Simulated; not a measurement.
# 128-atom supercell of rocksalt CaO

Wanted: energy, pressure and frontier levels of the defect-free cell (PBEsol, HSE06 and r²SCAN).

Program: unnamed code, PAW, plane waves. These are calculated values, not measurements.

### Step 1. The starting cell

128 atoms (64 O, 64 Ca); a = 13.485 Å, b = 13.485 Å, c = 13.485 Å, α = 60.00°, β = 60.00°, γ = 60.00°.

Steps to follow: (2) PBEsol single point at the single k point (¼, ¼, ¼), on 1 × data-centre GPU with 8 threads; (3) HSE06 single point at the single k point (¼, ¼, ¼), on 1 × data-centre GPU with 8 threads; (4) r²SCAN single point at the single k point (¼, ¼, ¼), on 1 × data-centre GPU with 8 threads.

### Step 2. PBEsol single point

File in.yaml:

```yaml
crystal:
  lattice:
    - [0.000000, 9.535200, 9.535200]
    - [9.535200, 0.000000, 9.535200]
    - [9.535200, 9.535200, 0.000000]
  atoms:
    - { symbol: O, position: [0.375000, 0.125000, 0.125000] }
    - { symbol: O, position: [0.875000, 0.125000, 0.125000] }
    - { symbol: O, position: [0.125000, 0.375000, 0.375000] }
    - { symbol: O, position: [0.375000, 0.625000, 0.125000] }
    - { symbol: O, position: [0.375000, 0.125000, 0.625000] }
    - { symbol: O, position: [0.625000, 0.375000, 0.375000] }
    - { symbol: O, position: [0.875000, 0.625000, 0.125000] }
    - { symbol: O, position: [0.875000, 0.125000, 0.625000] }
    - { symbol: O, position: [0.125000, 0.875000, 0.375000] }
    - { symbol: O, position: [0.125000, 0.375000, 0.875000] }
    - { symbol: O, position: [0.375000, 0.625000, 0.625000] }
    - { symbol: O, position: [0.625000, 0.875000, 0.375000] }
    - { symbol: O, position: [0.625000, 0.375000, 0.875000] }
    - { symbol: O, position: [0.875000, 0.625000, 0.625000] }
    - { symbol: O, position: [0.125000, 0.875000, 0.875000] }
    - { symbol: O, position: [0.625000, 0.875000, 0.875000] }
    - { symbol: O, position: [0.125000, 0.375000, 0.125000] }
    - { symbol: O, position: [0.375000, 0.125000, 0.375000] }
    - { symbol: O, position: [0.625000, 0.375000, 0.125000] }
    - { symbol: O, position: [0.875000, 0.125000, 0.375000] }
    - { symbol: O, position: [0.125000, 0.875000, 0.125000] }
    - { symbol: O, position: [0.125000, 0.375000, 0.625000] }
    - { symbol: O, position: [0.375000, 0.625000, 0.375000] }
    - { symbol: O, position: [0.625000, 0.875000, 0.125000] }
    - { symbol: O, position: [0.375000, 0.125000, 0.875000] }
    - { symbol: O, position: [0.625000, 0.375000, 0.625000] }
    - { symbol: O, position: [0.875000, 0.625000, 0.375000] }
    - { symbol: O, position: [0.875000, 0.125000, 0.875000] }
    - { symbol: O, position: [0.125000, 0.875000, 0.625000] }
    - { symbol: O, position: [0.375000, 0.625000, 0.875000] }
    - { symbol: O, position: [0.625000, 0.875000, 0.625000] }
    - { symbol: O, position: [0.875000, 0.625000, 0.875000] }
    - { symbol: O, position: [0.125000, 0.125000, 0.375000] }
    - { symbol: O, position: [0.375000, 0.375000, 0.125000] }
    - { symbol: O, position: [0.625000, 0.125000, 0.375000] }
    - { symbol: O, position: [0.875000, 0.375000, 0.125000] }
    - { symbol: O, position: [0.125000, 0.625000, 0.375000] }
    - { symbol: O, position: [0.375000, 0.875000, 0.125000] }
    - { symbol: O, position: [0.125000, 0.125000, 0.875000] }
    - { symbol: O, position: [0.375000, 0.375000, 0.625000] }
    - { symbol: O, position: [0.625000, 0.625000, 0.375000] }
    - { symbol: O, position: [0.875000, 0.875000, 0.125000] }
    - { symbol: O, position: [0.625000, 0.125000, 0.875000] }
    - { symbol: O, position: [0.875000, 0.375000, 0.625000] }
    - { symbol: O, position: [0.125000, 0.625000, 0.875000] }
    - { symbol: O, position: [0.375000, 0.875000, 0.625000] }
    - { symbol: O, position: [0.625000, 0.625000, 0.875000] }
    - { symbol: O, position: [0.875000, 0.875000, 0.625000] }
    - { symbol: O, position: [0.125000, 0.125000, 0.125000] }
    - { symbol: O, position: [0.625000, 0.125000, 0.125000] }
    - { symbol: O, position: [0.125000, 0.625000, 0.125000] }
    - { symbol: O, position: [0.125000, 0.125000, 0.625000] }
    - { symbol: O, position: [0.375000, 0.375000, 0.375000] }
    - { symbol: O, position: [0.625000, 0.625000, 0.125000] }
    - { symbol: O, position: [0.625000, 0.125000, 0.625000] }
    - { symbol: O, position: [0.875000, 0.375000, 0.375000] }
    - { symbol: O, position: [0.125000, 0.625000, 0.625000] }
    - { symbol: O, position: [0.375000, 0.875000, 0.375000] }
    - { symbol: O, position: [0.375000, 0.375000, 0.875000] }
    - { symbol: O, position: [0.625000, 0.625000, 0.625000] }
    - { symbol: O, position: [0.875000, 0.875000, 0.375000] }
    - { symbol: O, position: [0.875000, 0.375000, 0.875000] }
    - { symbol: O, position: [0.375000, 0.875000, 0.875000] }
    - { symbol: O, position: [0.875000, 0.875000, 0.875000] }
    - { symbol: Ca, position: [0.000000, 0.000000, 0.000000] }
    - { symbol: Ca, position: [0.500000, 0.000000, 0.000000] }
    - { symbol: Ca, position: [0.000000, 0.500000, 0.000000] }
    - { symbol: Ca, position: [0.000000, 0.000000, 0.500000] }
    - { symbol: Ca, position: [0.250000, 0.250000, 0.250000] }
    - { symbol: Ca, position: [0.500000, 0.500000, 0.000000] }
    - { symbol: Ca, position: [0.500000, 0.000000, 0.500000] }
    - { symbol: Ca, position: [0.750000, 0.250000, 0.250000] }
    - { symbol: Ca, position: [0.000000, 0.500000, 0.500000] }
    - { symbol: Ca, position: [0.250000, 0.750000, 0.250000] }
    - { symbol: Ca, position: [0.250000, 0.250000, 0.750000] }
    - { symbol: Ca, position: [0.500000, 0.500000, 0.500000] }
    - { symbol: Ca, position: [0.750000, 0.750000, 0.250000] }
    - { symbol: Ca, position: [0.750000, 0.250000, 0.750000] }
    - { symbol: Ca, position: [0.250000, 0.750000, 0.750000] }
    - { symbol: Ca, position: [0.750000, 0.750000, 0.750000] }
    - { symbol: Ca, position: [0.000000, 0.000000, 0.250000] }
    - { symbol: Ca, position: [0.250000, 0.250000, 0.000000] }
    - { symbol: Ca, position: [0.500000, 0.000000, 0.250000] }
    - { symbol: Ca, position: [0.750000, 0.250000, 0.000000] }
    - { symbol: Ca, position: [0.000000, 0.500000, 0.250000] }
    - { symbol: Ca, position: [0.250000, 0.750000, 0.000000] }
    - { symbol: Ca, position: [0.000000, 0.000000, 0.750000] }
    - { symbol: Ca, position: [0.250000, 0.250000, 0.500000] }
    - { symbol: Ca, position: [0.500000, 0.500000, 0.250000] }
    - { symbol: Ca, position: [0.750000, 0.750000, 0.000000] }
    - { symbol: Ca, position: [0.500000, 0.000000, 0.750000] }
    - { symbol: Ca, position: [0.750000, 0.250000, 0.500000] }
    - { symbol: Ca, position: [0.000000, 0.500000, 0.750000] }
    - { symbol: Ca, position: [0.250000, 0.750000, 0.500000] }
    - { symbol: Ca, position: [0.500000, 0.500000, 0.750000] }
    - { symbol: Ca, position: [0.750000, 0.750000, 0.500000] }
    - { symbol: Ca, position: [0.000000, 0.250000, 0.000000] }
    - { symbol: Ca, position: [0.250000, 0.000000, 0.250000] }
    - { symbol: Ca, position: [0.500000, 0.250000, 0.000000] }
    - { symbol: Ca, position: [0.750000, 0.000000, 0.250000] }
    - { symbol: Ca, position: [0.000000, 0.750000, 0.000000] }
    - { symbol: Ca, position: [0.000000, 0.250000, 0.500000] }
    - { symbol: Ca, position: [0.250000, 0.500000, 0.250000] }
    - { symbol: Ca, position: [0.500000, 0.750000, 0.000000] }
    - { symbol: Ca, position: [0.250000, 0.000000, 0.750000] }
    - { symbol: Ca, position: [0.500000, 0.250000, 0.500000] }
    - { symbol: Ca, position: [0.750000, 0.500000, 0.250000] }
    - { symbol: Ca, position: [0.750000, 0.000000, 0.750000] }
    - { symbol: Ca, position: [0.000000, 0.750000, 0.500000] }
    - { symbol: Ca, position: [0.250000, 0.500000, 0.750000] }
    - { symbol: Ca, position: [0.500000, 0.750000, 0.500000] }
    - { symbol: Ca, position: [0.750000, 0.500000, 0.750000] }
    - { symbol: Ca, position: [0.250000, 0.000000, 0.000000] }
    - { symbol: Ca, position: [0.750000, 0.000000, 0.000000] }
    - { symbol: Ca, position: [0.000000, 0.250000, 0.250000] }
    - { symbol: Ca, position: [0.250000, 0.500000, 0.000000] }
    - { symbol: Ca, position: [0.250000, 0.000000, 0.500000] }
    - { symbol: Ca, position: [0.500000, 0.250000, 0.250000] }
    - { symbol: Ca, position: [0.750000, 0.500000, 0.000000] }
    - { symbol: Ca, position: [0.750000, 0.000000, 0.500000] }
    - { symbol: Ca, position: [0.000000, 0.750000, 0.250000] }
    - { symbol: Ca, position: [0.000000, 0.250000, 0.750000] }
    - { symbol: Ca, position: [0.250000, 0.500000, 0.500000] }
    - { symbol: Ca, position: [0.500000, 0.750000, 0.250000] }
    - { symbol: Ca, position: [0.500000, 0.250000, 0.750000] }
    - { symbol: Ca, position: [0.750000, 0.500000, 0.500000] }
    - { symbol: Ca, position: [0.000000, 0.750000, 0.750000] }
    - { symbol: Ca, position: [0.500000, 0.750000, 0.750000] }
  symmetry: { detect: false }
kpoints:
  mp_grid: { grid: [1, 1, 1], shift: [0.25, 0.25, 0.25] }
hamiltonian:
  xc: pbesol
scf:
  occupations: { method: fermi_dirac, width: 0.01 }
output:
  forces: true
  eigenvalues: true
  stress: true
  populations: true
  eigenstates: { kpoints: [[0.25, 0.25, 0.25]], e_range: [-6.0, 6.0], localisation: true }
```

From the report of the run (the log itself wasn't saved):

| item | value |
| --- | --- |
| plane waves | 33823 |
| k points | 1 |
| bands | 640 |
| electrons | 1024 |
| SCF iterations | 8 |
| free energy (eV) | -150918.5761 |
| E at zero smearing (eV) | -150918.5761 |
| Fermi energy (eV) | 9.621 |
| largest force (eV/Å) | 0.000 on atom 1 |
| pressure (GPa) | -0.02 |

It took 20 s on 1 × data-centre GPU with 8 threads, shared host; peak host memory 3.9 GiB.

At the single k point (¼, ¼, ¼) the filled levels end at 7.754 eV and the empty ones begin at 11.493 eV, a spacing of 3.74 eV.

Frontier states and how far they spread:

| level (eV) | spin | filling | atoms sharing it | main element | its share | largest atom |
| --- | --- | --- | --- | --- | --- | --- |
| -0.25 | both | 2.00 | 65.2 | O | 0.92 | – |
| -0.25 | both | 2.00 | 69.2 | O | 0.92 | – |
| -0.10 | both | 2.00 | 72.2 | O | 0.94 | – |
| 0.00 | both | 2.00 | 70.7 | O | 0.95 | – |
| 0.00 | both | 2.00 | 70.7 | O | 0.95 | – |
| 3.74 | both | 0.00 | 111.6 | Ca | 0.69 | – |
| 3.74 | both | 0.00 | 111.6 | Ca | 0.69 | – |
| 3.74 | both | 0.00 | 111.6 | Ca | 0.69 | – |

### Step 3. HSE06 on the same atoms

Changes to in.yaml since step 2:

```diff
@@ -138,3 +138,3 @@
 hamiltonian:
-  xc: pbesol
+  xc: hse06
 scf:
@@ -144,3 +144,2 @@
   eigenvalues: true
-  stress: true
   populations: true
```

The log of the run:

```text
Pseudopotentials: kind: paw
Functional definition: HSE06
  parameter a = 0.25
  parameter omega = 0.11/bohr
  exchange = pbe_x - a*pbe_x_sr(omega) + a*exact_x_sr(omega)
  correlation = pbe_c
Crystal: 128 atoms, lattice volume = 1733.882 Å³
Basis set: ecut = 420 eV, 33823 PW (Γ), exchange–correlation on 192×192×192 points (8 copies of the dense FFT grid, shifted against one another)
Bands: 640, of which v1, the nominal top of the filled ones, is band 512 counted from 1 (511 counted from 0)
Symmetry: 1 space group operations
k-points: 1
Non-local potential: O, projectors of the file, l = 0: 2, l = 1: 2, l = 2: 1
Non-local potential: Ca, projectors of the file, l = 0: 3, l = 1: 2, l = 2: 2
PAW form: soft (Blöchl's): semilocal exchange-correlation on the pseudo side does not see the compensation charge
PAW frozen core: O, regenerated for the run's functional, and the local potential with it (the file was generated under x = pbe(κ = 0.804, μ = 0.2195149727645171), c = pbe(β = 0.06672455060314922))
PAW frozen core: Ca, regenerated for the run's functional, and the local potential with it (the file was generated under x = pbe(κ = 0.804, μ = 0.2195149727645171), c = pbe(β = 0.06672455060314922))
PAW one-centre angular grid: O, 110 points (default); XC on 96 Gauss nodes
PAW one-centre angular grid: Ca, 110 points (default); XC on 64 Gauss nodes
Initial density: superposition of atomic densities (neutral atoms: chi_scale 0, normalization atom), corrected by the library's trained network
Initial wavefunctions: pseudopotential atomic-orbital guess
Functional: x = pbe(κ = 0.804, μ = 0.2195149727645171), c = pbe(β = 0.06672455060314922), warm-up for x = pbe(κ = 0.804, μ = 0.2195149727645171) + 0.25 (exact − pbe) at short range (hse, ω = 0.20786987370883472 Å⁻¹), c = pbe(β = 0.06672455060314922); HSE06 as pw.x's `hse` composes it (authors' and Libxc's form: `xc: wpbeh`)
SCF iter   1: F=—  HF=-152813.125916 eV  |F-HF|=—  |Δ(HF+E_count)|=         —  Δρ=6.54e-4  dr2=4.90e-3  ethr=1.77e-3  ⟨swp⟩=20.0  Hψ=3712  notcnv=2
preconditioner: auto → none  [insulator: Δε(μ)=3.837 eV  Ē_g=17.160 eV  σ=0.010 eV  W_gap=1.00  n_scr=458 (ndim 8)  ℏωp=26.7 eV  f_vac=0.000  D(μ)=0.00/eV (n_scr^D=0)]
SCF iter   2: F=-152813.233186 eV  HF=-152813.230280 eV  |F-HF|=2.91e-3  |Δ(HF+E_count)|=   1.04e-1  Δρ=3.24e-4  dr2=1.12e-3  ethr=4.79e-7  ⟨swp⟩=20.0  Hψ=3385  notcnv=2  defer=39
SCF 1 stopped early in 2 iterations: F = -152813.233186 eV  dr2 = 1.12e-3
Initial density: handed on by an earlier stage of this run
Initial wavefunctions: those handed on with the density
Functional: x = pbe(κ = 0.804, μ = 0.2195149727645171) + 0.25 (exact − pbe) at short range (hse, ω = 0.20786987370883472 Å⁻¹), c = pbe(β = 0.06672455060314922); HSE06 as pw.x's `hse` composes it (authors' and Libxc's form: `xc: wpbeh`)
Exchange kernel: α = 0.2500, screened, ω = 0.2079 Å⁻¹, Wigner–Seitz truncation, v(0) = 990.2755 eV·Å³, q-mesh 1×1×1, nearest image of the exchange supercell L = 13.48 Å, pair-density grid 54×54×54, without the augmentation charges, whose exchange is taken in its separable form (sized by the pseudopotential files, 75×75×75 at the most)
Frozen-core exchange: fock
[... 9 lines left out ...]
SCF 2 stopped early in 7 iterations: F = -152851.344057 eV  dr2 = 5.49e-5
  Residual-converged pass: ⟨swp⟩=4.0  Hψ=1849  notcnv=0  max |occ|·‖R‖ = 4.5e-6 eV (tolerance 6.7e-6 eV)  dr2=5.71e-5  dr2_onsite=3.15e-6  max |Δocc| = 0.0e0
hybrid outer 1: dexx = +5.871e-1 eV, tail = 4.12e-4 eV
[... 2 lines left out ...]
SCF iter   2: F=—  HF=-152851.336661 eV  |F-HF|=—  |Δ(HF+E_count)|=   8.64e-7  Δρ=1.33e-5  dr2=2.51e-6  ethr=1.27e-9  ⟨swp⟩=4.0  Hψ=1525  notcnv=0
SCF iter   3: F=—  HF=-152851.336667 eV  |F-HF|=—  |Δ(HF+E_count)|=   6.18e-6  Δρ=8.92e-6  dr2=1.35e-6  ethr=1.79e-10  ⟨swp⟩=10.0  Hψ=1974  notcnv=0  defer=27
SCF iter   4: F=-152851.336667 eV  HF=-152851.336667 eV  |F-HF|=5.53e-9  |Δ(HF+E_count)|=   3.36e-7  Δρ=1.62e-6  dr2=1.64e-8  ethr=1.28e-10  ⟨swp⟩=8.0  Hψ=1458  notcnv=0  defer=10
SCF 3 converged in 4 iterations: F = -152851.336667 eV  dr2 = 1.64e-8
  Residual-converged pass: ⟨swp⟩=3.0  Hψ=1526  notcnv=0  max |occ|·‖R‖ = 2.1e-6 eV (tolerance 3.6e-6 eV)  dr2=1.62e-8  dr2_onsite=2.25e-9  max |Δocc| = 0.0e0
hybrid outer 2: dexx = +6.542e-6 eV, tail = 6.90e-8 eV, Δε = 1.33e-3 eV (about 1.98e-5 eV left of the loop's levels), ΔF = 8.29e-4 eV/Å (tail 2.94e-4)
NSCF: frozen V_eff on 1 k-points
hybrid SCF converged: 2 outer / 11 inner (+2 warm-up), last move |dexx| = 6.54e-6 eV, tail = 6.90e-8 eV
Stability not checked: this state was not tested for a lower state beside it, because the functional holds exact exchange (a hybrid, or Hartree-Fock), whose exchange loop this test does not read (fock_operator; see scf.lower_state_search)
Free energy (F): -152851.336667 eV
Harris-Foulkes:  -152851.336667 eV  (|F-HF|=5.53e-9)
Internal energy: -152851.336667 eV  (E = F + TS)
E sigma→0 (E₀):  -152851.336667 eV
Fermi energy:    9.588855 eV
--- Per-component energies (eV) ---
  E_band       = -8198.391297
  E_kinetic    = 29313.670335
  E_local      = -56185.218035  (includes V_loc(G=0)·N_el)
  E_nonlocal   = 7043.616506
  E_hartree    = 18664.320920
  E_xc         = -10932.306738
  E_vxc        = -13645.003529  (∫ρ·V_xc dr)
  E_exx        = -3097.207158  (= α·E_x^exact, valence–valence)
  E_paw        = -64742.915420  (= ΣΔE_a)
  E_vpaw       = -5859.841117  (= ΣTr[D̂ρ^β])
  E_aug_tail   = 0.152829  (compensation charges beyond the density's cutoff)
  E_ewald      = -72904.001289
  E_core_change = -11.448656  (= ΣΔE_core)
  E_smearing   = -0.000000  (= −TS)
  E_closure    = 0.000039  (closes the sum)
  Σ components = -152851.336667   (vs F -152851.336667, Δ=2.91e-11)
--- Forces (eV/Å), atoms counted from 1 ---
  atom   1  O      0.00000357    -0.00000665    -0.00000553
  atom   2  O     -0.00002163     0.00000358     0.00000080
  atom   3  O     -0.00000859    -0.00000470    -0.00000661
  atom   4  O      0.00003094    -0.00001976    -0.00000246
  atom   5  O      0.00002133     0.00001324    -0.00001562
  atom   6  O     -0.00000933    -0.00000072     0.00000006
  atom   7  O      0.00002263     0.00000653     0.00001132
  atom   8  O      0.00001510     0.00001055     0.00000350
[... 120 atoms left out ...]
  max |Σ_I F_I| component: 1.06e-4 eV/Å
--- Band table (eV) ---
[... 1 line left out ...]
--- Löwdin populations: 128 sites ---
  site symbol       q [e]
     0      O      7.3834
     1      O      7.3834
[... 126 atoms left out ...]
  spilling = 0.017505 (of n_electrons = 1024.000000)
```

It took 1.9 min on 1 × data-centre GPU with 8 threads, shared host; peak host memory 6.6 GiB.

At the single k point (¼, ¼, ¼) the filled levels end at 6.835 eV and the empty ones begin at 12.347 eV, a spacing of 5.51 eV.

Frontier states and how far they spread:

| level (eV) | spin | filling | atoms sharing it | main element | its share | largest atom |
| --- | --- | --- | --- | --- | --- | --- |
| -0.26 | both | 2.00 | 63.9 | O | 0.93 | – |
| -0.26 | both | 2.00 | 64.2 | O | 0.93 | – |
| -0.09 | both | 2.00 | 71.8 | O | 0.94 | – |
| 0.00 | both | 2.00 | 70.7 | O | 0.95 | – |
| 0.00 | both | 2.00 | 70.7 | O | 0.95 | – |
| 5.51 | both | 0.00 | 112.8 | Ca | 0.68 | – |
| 5.51 | both | 0.00 | 112.8 | Ca | 0.68 | – |
| 5.51 | both | 0.00 | 112.8 | Ca | 0.68 | – |

### Step 4. Single point with r²SCAN

Changes to in.yaml since step 3:

```diff
@@ -138,3 +138,3 @@
 hamiltonian:
-  xc: hse06
+  xc: r2scan
 scf:
```

From the report of the run (the log itself wasn't saved):

| item | value |
| --- | --- |
| plane waves | 44039 |
| k points | 1 |
| bands | 640 |
| electrons | 1024 |
| SCF iterations | 9 |
| free energy (eV) | -153221.7463 |
| E at zero smearing (eV) | -153221.7463 |
| Fermi energy (eV) | 9.757 |
| largest force (eV/Å) | 0.000 on atom 1 |

Run time: 24 s. Hardware: 1 × data-centre GPU with 8 threads, shared host; peak host memory 6.6 GiB.

Spacing of the frontier levels at the single k point (¼, ¼, ¼): 4.39 eV (7.567 to 11.952 eV).

Frontier states and how far they spread:

| level (eV) | spin | filling | atoms sharing it | main element | its share | largest atom |
| --- | --- | --- | --- | --- | --- | --- |
| -0.25 | both | 2.00 | 64.8 | O | 0.93 | – |
| -0.25 | both | 2.00 | 66.8 | O | 0.93 | – |
| -0.09 | both | 2.00 | 71.7 | O | 0.94 | – |
| 0.00 | both | 2.00 | 70.6 | O | 0.95 | – |
| 0.00 | both | 2.00 | 70.6 | O | 0.95 | – |
| 4.39 | both | 0.00 | 110.6 | Ca | 0.70 | – |
| 4.39 | both | 0.00 | 110.6 | Ca | 0.70 | – |
| 4.39 | both | 0.00 | 110.6 | Ca | 0.70 | – |

### Step 5. What came out

| level | time | top filled to lowest empty (eV) | energy (eV/atom) | pressure (GPa) |
| --- | --- | --- | --- | --- |
| PBEsol | 20 s (GPU) | 3.74 | -1179.0514 | -0.02 |
| HSE06 | 1.9 min (GPU) | 5.51 | -1194.1511 | - |
| r²SCAN | 24 s (GPU) | 4.39 | -1197.0449 | - |

**In words.** At the same k points, PBEsol gives a spacing 1.77 eV smaller and r²SCAN gives a spacing 1.13 eV smaller than the 5.51 eV of HSE06. The price of HSE06 is about 5.7 times the time of PBEsol here. With one k point the spacing samples only the states that fold onto it, so it can exceed the gap over the zone.
